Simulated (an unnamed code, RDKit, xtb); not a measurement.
**Isomers of C7H7FO, a sample narrowed down**

Which of a sample of isomers of C7H7FO is the most stable in the gas at 298.15 K, and what are its properties? The sample is small against all isomers, and the most stable one of this formula need not be in it.

Plan: many cheap relaxations first (GFN2-xTB), then density-functional screening, relaxation at PBE0-D3(BJ)/def2-SVP, vibrations (at GFN2-xTB) and a final energy. The numbers are computed, not measured.

### Step 1. Possible bonding patterns

Isomers were taken from a list of plausible structures; this is a sample, not all of them. That gives 8 candidates.

| label | SMILES | spin |
| --- | --- | --- |
| c076 | C#C[C@@H](C(=C)O)C(=C)F | singlet |
| c121 | C#C/C(C(=C)O)=C(/C)F | singlet |
| c203 | C#C/C(C(C)=O)=C(\C)F | singlet |
| c287 | C#C[C@@H](C(=C)F)C(C)=O | singlet |
| c363 | C#C/C(C(=C)O)=C(\C)F | singlet |
| c606 | C#C/C(C(C)=O)=C(/C)F | singlet |
| c911 | C#C/C(C(=C)F)=C(/C)O | singlet |
| c960 | C#C/C(C(=C)F)=C(\C)O | singlet |

Candidates are built by distance geometry, with a force field where one applies, in up to four conformers (letters a to d).

### Step 2. Cheap relaxation of all starts

All 15 starts are relaxed the same way. One of them, c287c (taken from a list of tautomers, embedded by distance geometry and MMFF94), in full:

start.xyz

```xyz
16
c287c
C     -0.180313     0.359908    -3.417221
C     -0.008969    -0.658561    -2.862040
C      0.300905    -1.954776    -2.180014
C      1.369912    -1.886155    -1.122641
C      1.992875    -0.723791    -0.615530
C     -0.926721    -2.534041    -1.506726
C     -1.599143    -1.768018    -0.441439
F      1.838009    -3.041677    -0.646973
O     -1.420365    -3.603585    -1.839366
H     -0.429752     1.258871    -3.907892
H      0.659962    -2.637865    -2.923473
H      1.711879     0.261596    -0.958760
H      2.768850    -0.853519     0.098863
H     -0.959171    -1.643027     0.441001
H     -2.524145    -2.219998    -0.128462
H     -1.901698    -0.720855    -0.807419
```

The run is started by

```sh
$ xtb start.xyz --gfn 2 --opt
```

The log of the run, shortened:

```text
* xtb version 6.7.1
[...]
          :  # basis functions                  43          :
[...]
          :  # electrons                        48          :
[...]
          :  Hamiltonian                  GFN2-xTB          :
[...]
          :  net charge                          0          :
          :  unpaired electrons                  0          :
[...]
   *** convergence criteria satisfied after 12 iterations ***
[...]
   *** GEOMETRY OPTIMIZATION CONVERGED AFTER 26 ITERATIONS ***
[...]
   *** convergence criteria satisfied after 3 iterations ***
[...]
         ::                     SUMMARY                     ::
         :::::::::::::::::::::::::::::::::::::::::::::::::::::
         :: total energy             -27.243670806834 Eh    ::
         :: gradient norm              0.000421796097 Eh/a0 ::
         :: HOMO-LUMO gap              3.721769572944 eV    ::
         ::.................................................::
         :: SCC energy               -27.655287667884 Eh    ::
         :: -> isotropic ES            0.038809209627 Eh    ::
         :: -> anisotropic ES         -0.001133913740 Eh    ::
         :: -> anisotropic XC          0.012133236551 Eh    ::
         :: -> dispersion             -0.011899698679 Eh    ::
         :: repulsion energy           0.411616861050 Eh    ::
         :: add. restraining           0.000000000000 Eh    ::
         :: total charge               0.000000000000 e     ::
         :::::::::::::::::::::::::::::::::::::::::::::::::::::
[...]
        24        2.0000           -0.4035990             -10.9825 (HOMO)
        25                         -0.2668265              -7.2607 (LUMO)
[...]
     #   Z          covCN         q      C6AA      α(0)
     1   6          1.909    -0.101    33.895     9.402
     2   6          1.982    -0.018    31.525     9.067
     3   6          3.858    -0.032    21.110     6.534
     4   6          2.752     0.173    24.275     8.068
     5   6          2.839    -0.121    31.066     9.134
     6   6          2.823     0.258    22.673     7.802
     7   6          3.753    -0.140    23.264     6.878
     8   9          0.788    -0.229    11.536     4.012
     9   8          0.857    -0.333    20.384     6.053
    10   1          0.928     0.090     1.876     2.142
    11   1          0.924     0.097     1.816     2.108
    12   1          0.926     0.063     2.159     2.298
    13   1          0.926     0.070     2.083     2.257
    14   1          0.925     0.079     1.984     2.203
[...]
     #   Z sym  total        # sym  WBO       # sym  WBO       # sym  WBO
 ---------------------------------------------------------------------------
     1   6      3.973 --     2      2.886    10      0.968
     2   6      3.978 --     1      2.886     3      1.025
     3   6      3.994 --     2      1.025     4      0.979    11      0.928
                             6      0.906
     4   6      3.883 --     5      1.887     3      0.979     8      0.953
     5   6      3.986 --     4      1.887    12      0.972    13      0.970
     6   6      3.917 --     9      1.895     7      1.013     3      0.906
     7   6      3.993 --     6      1.013    15      0.980    16      0.965
                            14      0.949
     8   9      1.090 --     4      0.953
     9   8      2.113 --     6      1.895
    10   1      0.992 --     1      0.968
    11   1      0.991 --     3      0.928
[...]
molecular dipole:
                 x           y           z       tot (Debye)
 q only:        0.089       1.311       0.260
   full:        0.169       1.467       0.300       3.830
molecular quadrupole (traceless):
[...]
          | TOTAL ENERGY              -27.243670806834 Eh   |
          | GRADIENT NORM               0.000421796097 Eh/α |
          | HOMO-LUMO GAP               3.721769572944 eV   |
           -------------------------------------------------
[...]
```

### Step 3. The minima found

15 of the 15 relaxations converged; the search merged 1 into others by its test of bonds and energy. 14 distinct structures remain:

| label | start | SMILES after | spin | energy (kcal/mol) |
| --- | --- | --- | --- | --- |
| c606a | drawn | C#C/C(C(C)=O)=C(/C)F | singlet | 0.0 |
| c203b | drawn | C#C/C(C(C)=O)=C(\C)F | singlet | 2.2 |
| c203a | drawn | C#C/C(C(C)=O)=C(\C)F | singlet | 2.8 |
| c960a | drawn | C#C/C(C(=C)F)=C(\C)O | singlet | 6.7 |
| c911a | drawn | C#C/C(C(=C)F)=C(/C)O | singlet | 7.2 |
| c287c | drawn | C#C[C@@H](C(=C)F)C(C)=O | singlet | 9.7 |
| c287a | drawn | C#C[C@@H](C(=C)F)C(C)=O | singlet | 9.9 |
| c287b | drawn | C#C[C@@H](C(=C)F)C(C)=O | singlet | 10.2 |
| c121a | drawn | C#C/C(C(=C)O)=C(/C)F | singlet | 11.0 |
| c363a | drawn | C#C/C(C(=C)O)=C(\C)F | singlet | 11.2 |
| c287d | drawn | C#C[C@@H](C(=C)F)C(C)=O | singlet | 12.2 |
| c076c | drawn | C#C[C@@H](C(=C)O)C(=C)F | singlet | 20.7 |
| c076b | drawn | C#C[C@@H](C(=C)O)C(=C)F | singlet | 21.2 |
| c076a | drawn | C#C[C@@H](C(=C)O)C(=C)F | singlet | 21.3 |

### Step 4. Screening with a density functional

A choice of the minima (the low ones first, few conformers of a pattern, up to a cap) and the lowest that fell apart get a single point at r2SCAN-D4/def2-SVP on the tight-binding geometry, and one at HF/STO-3G for comparison. Some singlets are also tried as triplets at the same geometry (label ending in t). Within 40 kcal/mol but not screened, among others: c287b, c287d, c076a. The first, c606a:

input.yaml

```yaml
crystal:
  periodic: [false, false, false]
  atoms:
    - {symbol: C, position_ang: [0.757139, 0.685119, 2.472565]}
    - {symbol: C, position_ang: [-0.130186, 0.718963, 1.665136]}
    - {symbol: C, position_ang: [-1.195930, 0.744613, 0.730796]}
    - {symbol: C, position_ang: [-0.871687, 0.988345, -0.695076]}
    - {symbol: C, position_ang: [0.575346, 1.306891, -0.960252]}
    - {symbol: C, position_ang: [-2.465178, 0.568900, 1.157908]}
    - {symbol: C, position_ang: [-3.715356, 0.562185, 0.367655]}
    - {symbol: F, position_ang: [-2.669228, 0.369908, 2.475656]}
    - {symbol: O, position_ang: [-1.699891, 0.939169, -1.577901]}
    - {symbol: H, position_ang: [1.536456, 0.658947, 3.173843]}
    - {symbol: H, position_ang: [1.194669, 0.464368, -0.659823]}
    - {symbol: H, position_ang: [0.718361, 1.508315, -2.018312]}
    - {symbol: H, position_ang: [0.881151, 2.169593, -0.372231]}
    - {symbol: H, position_ang: [-4.548440, 0.850871, 1.005384]}
    - {symbol: H, position_ang: [-3.631775, 1.228213, -0.487295]}
    - {symbol: H, position_ang: [-3.905878, -0.440431, -0.018397]}
basis:
  gaussian: {orbitals: def2-SVP}
total_charge: 0
hamiltonian: {xc: {name: r2SCAN}, dispersion: d4}
scf: {lower_state_search: "off"}
output: {orbitals: {seedname: orbitals}}
```

The run is started by

```sh
$ dft run input.yaml --threads 2 --pin off --max-ram 5220MiB --events-out events.jsonl --progress --plain --runs-dir runs
```

The log of the run, shortened:

```text
Warning: RAYON_NUM_THREADS=2 ignored (pool sized by the plan → 2); use --threads N
Functional definition: r2SCAN
  name "r2SCAN"
[...]
1803 factors; their error is unknown
[...]
mean field -12118.90928921 eV, -445.3617018866 hartree, gradient 4.6e-6 eV, S^2 0.000000; 0 other end points of the search recorded, 0 dependent functions left out
reference -12118.90929981 eV, -445.3617022762 hartree; 33, 33 occupied and 128, 128 virtual orbitals, 1803 factors
Total energy: -12119.01821839 eV, -445.3657049604 hartree
Checks for a lower state left out: stability, starts, cluster_reference, orbital_swaps, neighbouring_geometries, increment
```

Run time: 5.1 s. Hardware: 2 threads of Arm Neoverse V1, shared host; peak memory 0.21 GiB.

Relative energies in kcal/mol, each column from its lowest structure that stays in one piece:

```csv
label,SMILES,spin,GFN2-xTB,HF/STO-3G,r2SCAN-D4/def2-SVP
c606a,C#C/C(C(C)=O)=C(/C)F,singlet,0.0,0.1,0.0
c203b,C#C/C(C(C)=O)=C(\C)F,singlet,2.2,0.0,2.4
c203a,C#C/C(C(C)=O)=C(\C)F,singlet,2.8,1.8,3.2
c960a,C#C/C(C(=C)F)=C(\C)O,singlet,6.7,16.9,9.5
c911a,C#C/C(C(=C)F)=C(/C)O,singlet,7.2,19.1,10.3
c287c,C#C[C@@H](C(=C)F)C(C)=O,singlet,9.7,13.3,14.5
c287a,C#C[C@@H](C(=C)F)C(C)=O,singlet,9.9,12.9,15.0
c363a,C#C/C(C(=C)O)=C(\C)F,singlet,11.2,22.2,15.7
c121a,C#C/C(C(=C)O)=C(/C)F,singlet,11.0,21.7,16.8
c076c,C#C[C@@H](C(=C)O)C(=C)F,singlet,20.7,35.4,29.3
c076b,C#C[C@@H](C(=C)O)C(=C)F,singlet,21.2,35.4,29.6
c606at,C#C/C(C(C)=O)=C(/C)F,triplet,–,–,67.6
```

### Step 5. Relaxing the best candidates

6 candidates are relaxed at PBE0-D3(BJ)/def2-SVP (chosen among the lowest in one piece, one conformer a pattern). The first, c606a:

Edit input.yaml of step 4 so:

```diff
@@ -21,5 +21,4 @@
   gaussian: {orbitals: def2-SVP}
-total_charge: 0
-hamiltonian: {xc: {name: r2SCAN}, dispersion: d4}
+hamiltonian: {xc: {name: PBE0}, dispersion: d3bj}
 scf: {lower_state_search: "off"}
-output: {orbitals: {seedname: orbitals}}
+relax: {f_tol: 0.006}
```

The run is started by

```sh
$ dft run input.yaml --threads 2 --pin off --max-ram 5220MiB --events-out events.jsonl --progress --plain --runs-dir runs
```

The log of the run:

```text
Warning: RAYON_NUM_THREADS=2 ignored (pool sized by the plan → 2); use --threads N
The last accepted step is kept in runs//last_step.txt (removed where the run ends without a failure and the disk answers)
Functional definition: PBE0
  name "PBE0"
  parameter a = 0.25
  parameter kappa = 0.804
  parameter beta = 0.06672455060314922
  exchange = (1 - a)*pbe_x(kappa = kappa, mu = beta*pi^2/3) + a*exact_x
  correlation = pbe_c(beta = beta)
these checks for a lower state are left out or cut short: stability, starts, cluster_reference, orbital_swaps, neighbouring_geometries, increment
1829 factors; integrals over basis functions are off by at most 3.4e-4 eV
mean field evaluation 1: about -12102.5865 eV, gradient 6.4e1 eV
mean field evaluation 2: about -12099.1391 eV, gradient 7.7e1 eV
mean field evaluation 4: about -12111.8736 eV, gradient 3.8e0 eV
mean field evaluation 8: about -12111.9738 eV, gradient 6.7e-1 eV
mean field evaluation 16: about -12111.9749 eV, gradient 1.3e-4 eV
mean field -12111.97489234 eV, -445.1068675019 hartree, gradient 2.2e-6 eV, S^2 0.000000; 0 other end points of the search recorded, 0 dependent functions left out
the calculation of the forces begins
reference -12111.97492197 eV, -445.1068685911 hartree; 33, 33 occupied and 128, 128 virtual orbitals, 1829 factors
relax step   1: F+E_penalty+E_count = -12112.32676296 eV  Δ(F+E_penalty+E_count) = +0.000e0 eV  max|allowed force component| = 9.637e-1 eV/Å  Δτ_max = 0.0000 Å  (18 SCF iters, accepted)
these checks for a lower state are left out or cut short: stability, starts, cluster_reference, orbital_swaps, neighbouring_geometries, increment
1829 factors; integrals over basis functions are off by at most 3.5e-4 eV
mean field -12112.04348852 eV, -445.1093883653 hartree, gradient 2.0e-6 eV, S^2 0.000000; 0 other end points of the search recorded, 0 dependent functions left out
the calculation of the forces begins
reference -12112.04351841 eV, -445.1093894637 hartree; 33, 33 occupied and 128, 128 virtual orbitals, 1829 factors
relax step   2: F+E_penalty+E_count = -12112.39224157 eV  Δ(F+E_penalty+E_count) = -6.548e-2 eV  max|allowed force component| = 4.399e-1 eV/Å  Δτ_max = 0.0781 Å  (23 SCF iters, accepted)
these checks for a lower state are left out or cut short: stability, starts, cluster_reference, orbital_swaps, neighbouring_geometries, increment
1829 factors; integrals over basis functions are off by at most 3.5e-4 eV
mean field evaluation 32: about -12112.0503 eV, gradient 1.3e-4 eV
mean field -12112.05033848 eV, -445.1096400965 hartree, gradient 3.1e-6 eV, S^2 0.000000; 0 other end points of the search recorded, 0 dependent functions left out
the calculation of the forces begins
reference -12112.05036839 eV, -445.1096411958 hartree; 33, 33 occupied and 128, 128 virtual orbitals, 1829 factors
relax step   3: F+E_penalty+E_count = -12112.39839327 eV  Δ(F+E_penalty+E_count) = -6.152e-3 eV  max|allowed force component| = 8.415e-2 eV/Å  Δτ_max = 0.0185 Å  (23 SCF iters, accepted)
[... from here on, the SCF cycles and remarks between the steps are left out ...]
relax step   4: F+E_penalty+E_count = -12112.39923144 eV  Δ(F+E_penalty+E_count) = -8.382e-4 eV  max|allowed force component| = 5.391e-2 eV/Å  Δτ_max = 0.0129 Å  (23 SCF iters, accepted)
relax step   5: F+E_penalty+E_count = -12112.40059735 eV  Δ(F+E_penalty+E_count) = -1.366e-3 eV  max|allowed force component| = 6.044e-2 eV/Å  Δτ_max = 0.0306 Å  (22 SCF iters, accepted)
relax step   6: F+E_penalty+E_count = -12112.39758394 eV  Δ(F+E_penalty+E_count) = +3.013e-3 eV  max|allowed force component| = 5.022e-1 eV/Å  Δτ_max = 0.1926 Å  (22 SCF iters, rejected (line search))
relax step   7: F+E_penalty+E_count = -12112.40428071 eV  Δ(F+E_penalty+E_count) = -3.683e-3 eV  max|allowed force component| = 7.999e-2 eV/Å  Δτ_max = 0.0955 Å  (22 SCF iters, accepted)
relax step   8: F+E_penalty+E_count = -12112.40542991 eV  Δ(F+E_penalty+E_count) = -1.149e-3 eV  max|allowed force component| = 2.489e-1 eV/Å  Δτ_max = 0.0975 Å  (22 SCF iters, accepted)
relax step   9: F+E_penalty+E_count = -12112.40590164 eV  Δ(F+E_penalty+E_count) = -4.717e-4 eV  max|allowed force component| = 2.716e-1 eV/Å  Δτ_max = 0.0391 Å  (22 SCF iters, accepted)
relax step  10: F+E_penalty+E_count = -12112.40640583 eV  Δ(F+E_penalty+E_count) = -5.042e-4 eV  max|allowed force component| = 4.409e-1 eV/Å  Δτ_max = 0.1795 Å  (22 SCF iters, accepted)
relax step  11: F+E_penalty+E_count = -12112.39175624 eV  Δ(F+E_penalty+E_count) = +1.465e-2 eV  max|allowed force component| = 1.142e0 eV/Å  Δτ_max = 0.0202 Å  (23 SCF iters, rejected (line search))
relax step  12: F+E_penalty+E_count = -12112.41248823 eV  Δ(F+E_penalty+E_count) = -6.082e-3 eV  max|allowed force component| = 1.589e-1 eV/Å  Δτ_max = 0.0098 Å  (23 SCF iters, accepted)
relax step  13: F+E_penalty+E_count = -12112.41649652 eV  Δ(F+E_penalty+E_count) = -4.008e-3 eV  max|allowed force component| = 6.221e-2 eV/Å  Δτ_max = 0.0242 Å  (22 SCF iters, accepted)
relax step  14: F+E_penalty+E_count = -12112.41129471 eV  Δ(F+E_penalty+E_count) = +5.202e-3 eV  max|allowed force component| = 8.100e-1 eV/Å  Δτ_max = 0.0122 Å  (24 SCF iters, rejected (line search))
relax step  15: F+E_penalty+E_count = -12112.41615072 eV  Δ(F+E_penalty+E_count) = +3.458e-4 eV  max|allowed force component| = 1.431e-1 eV/Å  Δτ_max = 0.0059 Å  (15 SCF iters, rejected (line search))
relax step  16: F+E_penalty+E_count = -12112.41677544 eV  Δ(F+E_penalty+E_count) = -2.789e-4 eV  max|allowed force component| = 1.797e-2 eV/Å  Δτ_max = 0.0029 Å  (16 SCF iters, accepted)
relax step  17: F+E_penalty+E_count = -12112.41732617 eV  Δ(F+E_penalty+E_count) = -5.507e-4 eV  max|allowed force component| = 1.380e-2 eV/Å  Δτ_max = 0.0322 Å  (22 SCF iters, accepted)
relax step  18: F+E_penalty+E_count = -12112.41752474 eV  Δ(F+E_penalty+E_count) = -1.986e-4 eV  max|allowed force component| = 2.156e-2 eV/Å  Δτ_max = 0.0330 Å  (22 SCF iters, accepted)
relax step  19: F+E_penalty+E_count = -12112.41752082 eV  Δ(F+E_penalty+E_count) = +3.915e-6 eV  max|allowed force component| = 4.495e-2 eV/Å  Δτ_max = 0.0112 Å  (15 SCF iters, rejected (line search))
relax step  20: F+E_penalty+E_count = -12112.41757960 eV  Δ(F+E_penalty+E_count) = -5.487e-5 eV  max|allowed force component| = 5.950e-3 eV/Å  Δτ_max = 0.0055 Å  (14 SCF iters, accepted)
these checks for a lower state are left out or cut short: stability, starts, cluster_reference, orbital_swaps, neighbouring_geometries, increment
1829 factors; integrals over basis functions are off by at most 3.6e-4 eV
mean field -12112.07007521 eV, -445.1103654080 hartree, gradient 2.0e-6 eV, S^2 0.000000; 0 other end points of the search recorded, 0 dependent functions left out
the calculation of the forces begins
reference -12112.07010461 eV, -445.1103664886 hartree; 33, 33 occupied and 128, 128 virtual orbitals, 1829 factors
relax step  21: F+E_penalty+E_count = -12112.41760097 eV  Δ(F+E_penalty+E_count) = -2.137e-5 eV  max|allowed force component| = 5.043e-3 eV/Å  Δτ_max = 0.0103 Å  (14 SCF iters, accepted)
Total energy: -12112.41763038 eV, -445.1231378248 hartree
Atom 0 at     0.752323     0.659264     2.498376 Å, force    -0.001801    -0.000763     0.001129 eV/Å
Atom 1 at    -0.153354     0.704510     1.691991 Å, force     0.001344    -0.000202     0.000173 eV/Å
Atom 2 at    -1.201587     0.763397     0.725512 Å, force    -0.000624     0.002258    -0.001063 eV/Å
Atom 3 at    -0.858939     1.101638    -0.696589 Å, force    -0.002746     0.000381     0.001337 eV/Å
Atom 4 at     0.596941     1.355381    -0.979344 Å, force     0.000472     0.000139    -0.000596 eV/Å
Atom 5 at    -2.474922     0.510038     1.133185 Å, force     0.000658    -0.005043     0.003317 eV/Å
Atom 6 at    -3.733939     0.499003     0.365584 Å, force    -0.001112     0.000520    -0.001121 eV/Å
Atom 7 at    -2.660518     0.221926     2.414060 Å, force    -0.000330     0.001729    -0.003613 eV/Å
Atom 8 at    -1.688629     1.171603    -1.578561 Å, force     0.001845    -0.000188     0.000431 eV/Å
Atom 9 at     1.547886     0.616793     3.218912 Å, force     0.001062     0.000759    -0.001120 eV/Å
Atom 10 at     1.200119     0.474357    -0.712089 Å, force    -0.000005     0.000077    -0.000083 eV/Å
Atom 11 at     0.715856     1.589856    -2.043596 Å, force    -0.000074    -0.000198     0.000167 eV/Å
Atom 12 at     0.969929     2.185935    -0.360836 Å, force    -0.000089    -0.000355    -0.000097 eV/Å
Atom 13 at    -4.433691     1.223928     0.812431 Å, force     0.000948    -0.000887    -0.000702 eV/Å
Atom 14 at    -3.547470     0.741996    -0.684387 Å, force    -0.000024    -0.000009     0.001488 eV/Å
Atom 15 at    -4.200430    -0.495656     0.455008 Å, force     0.000476     0.001784     0.000350 eV/Å
Dipole moment:     0.090153    -0.022956     0.170339 e Å
Checks for a lower state left out: stability, starts, cluster_reference, orbital_swaps, neighbouring_geometries, increment
```

It took 2.2 min on 2 threads of Arm Neoverse V1, shared host; peak memory 0.45 GiB.

Energy change by step (eV): 0.0000, -0.0655, -0.0716, -0.0725, -0.0738, -0.0708, -0.0775, -0.0787, -0.0791, -0.0796, -0.0650, -0.0857, -0.0897, -0.0845, -0.0894, -0.0900, -0.0906, -0.0908, -0.0908, -0.0908, -0.0908.

After the run. Bond lengths: C1–C2 1.213 Å, C2–C3 1.427 Å, C3–C4 1.501 Å, C4–C5 1.505 Å, C3–C6 1.361 Å, C6–C7 1.475 Å, C6–F8 1.326 Å, C4–O9 1.213 Å, C1–H10 1.074 Å, C5–H11 1.101 Å, C5–H12 1.096 Å, C5–H13 1.101 Å, C7–H14 1.102 Å, C7–H15 1.094 Å, C7–H16 1.102 Å. Some angles: C1–C2–C3 179.0°, C2–C3–C4 118.9°, C2–C3–C6 118.5°, C4–C3–C6 122.6°, C3–C4–C5 115.9°, C3–C4–O9 123.1°, C5–C4–O9 121.0°, C3–C6–C7 130.1°, C3–C6–F8 117.4°, C7–C6–F8 112.4°.

(Part 1 of 2 ends here.)
